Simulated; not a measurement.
# CaCu2O3: the cost of one run

Program: an electronic-structure code. Level of theory: DFT PBE, scalar-relativistic, plane waves, PAW. These are calculated values, not measurements.

### Step 1. The system as given

It takes space group Pmmn (No. 59, orthorhombic). Conventional cell: a = 4.156 Å, b = 10.060 Å, c = 3.680 Å, α = 90.00°, β = 90.00°, γ = 90.00°. Around Ca (site symmetry mm2) lie 6 O at 2.26 to 2.51 Å. Cu (site symmetry m) has 4 O at 1.87 to 2.08 Å as nearest neighbours. O (site symmetry m) is surrounded by 3 Cu at 1.89 to 2.08 Å and 2 Ca at 2.42 to 2.51 Å. O (site symmetry mm2) has 2 Cu at 1.87 Å and 2 Ca at 2.26 Å as nearest neighbours.

Coordinates:

```
CELL_PARAMETERS angstrom
4.15601 0.00000 0.00000
0.00000 10.06023 0.00000
0.00000 0.00000 3.67997
ATOMIC_POSITIONS crystal
Ca 0.00000 0.00000 0.59550
Ca 0.50000 0.50000 0.40450
Cu 0.50000 0.83641 0.11288
Cu 0.50000 0.16359 0.11288
Cu 0.00000 0.33641 0.88712
Cu 0.00000 0.66359 0.88712
O 0.00000 0.83726 0.07981
O 0.00000 0.16274 0.07981
O 0.50000 0.33726 0.92019
O 0.50000 0.66274 0.92019
O 0.50000 0.00000 0.35393
O 0.00000 0.50000 0.64607
```

This cell comes from an earlier session at PBE: 12.822 Å³/atom at 0.01 GPa, on a 6×4×8 mesh.

### Step 2. Antiferromagnetic, in the cell as typed

input.yaml reads:

```yaml
crystal:
  lattice:
    - [4.1560106589, 0.0, 0.0]
    - [0.0, 10.0602317511, 0.0]
    - [0.0, 0.0, 3.6799685494]
  atoms:
    - { symbol: Ca, position: [0.0, 0.0, 0.5955031494] }
    - { symbol: Ca, position: [0.5, 0.5, 0.4044968506] }
    - { symbol: Cu, position: [0.5, 0.8364093294, 0.112878628], spin: 1.0 }
    - { symbol: Cu, position: [0.5, 0.1635906706, 0.112878628], spin: 1.0 }
    - { symbol: Cu, position: [0.0, 0.3364093294, 0.887121372], spin: -1.0 }
    - { symbol: Cu, position: [0.0, 0.6635906706, 0.887121372], spin: -1.0 }
    - { symbol: O, position: [0.0, 0.8372571089, 0.0798129766] }
    - { symbol: O, position: [0.0, 0.1627428911, 0.0798129766] }
    - { symbol: O, position: [0.5, 0.3372571089, 0.9201870234] }
    - { symbol: O, position: [0.5, 0.6627428911, 0.9201870234] }
    - { symbol: O, position: [0.5, 0.0, 0.3539293016] }
    - { symbol: O, position: [0.0, 0.5, 0.6460706984] }
basis:
  ecutwfc: 420
  ecutrho_ratio: 4
kpoints:
  mp_grid: { grid: [6, 4, 8] }
hamiltonian:
  xc: pbe
scf:
  occupations: { method: gaussian, width: 0.05 }
  lower_state_search: "off"
output:
  forces: true
  stress: true
  eigenvalues: true
  populations: true
magnetization:
  spin_polarized: true
```

On the command line:

```console
$ dft run input.yaml --threads 4 --pin off --max-ram 10240MiB --backend cpu --events-out ev --progress --plain --runs-dir out
```

Q: Estimate wall time and peak memory on 4 threads of Arm Neoverse N1, shared host.

About 3.5 min, with a peak of 1.3 GiB.
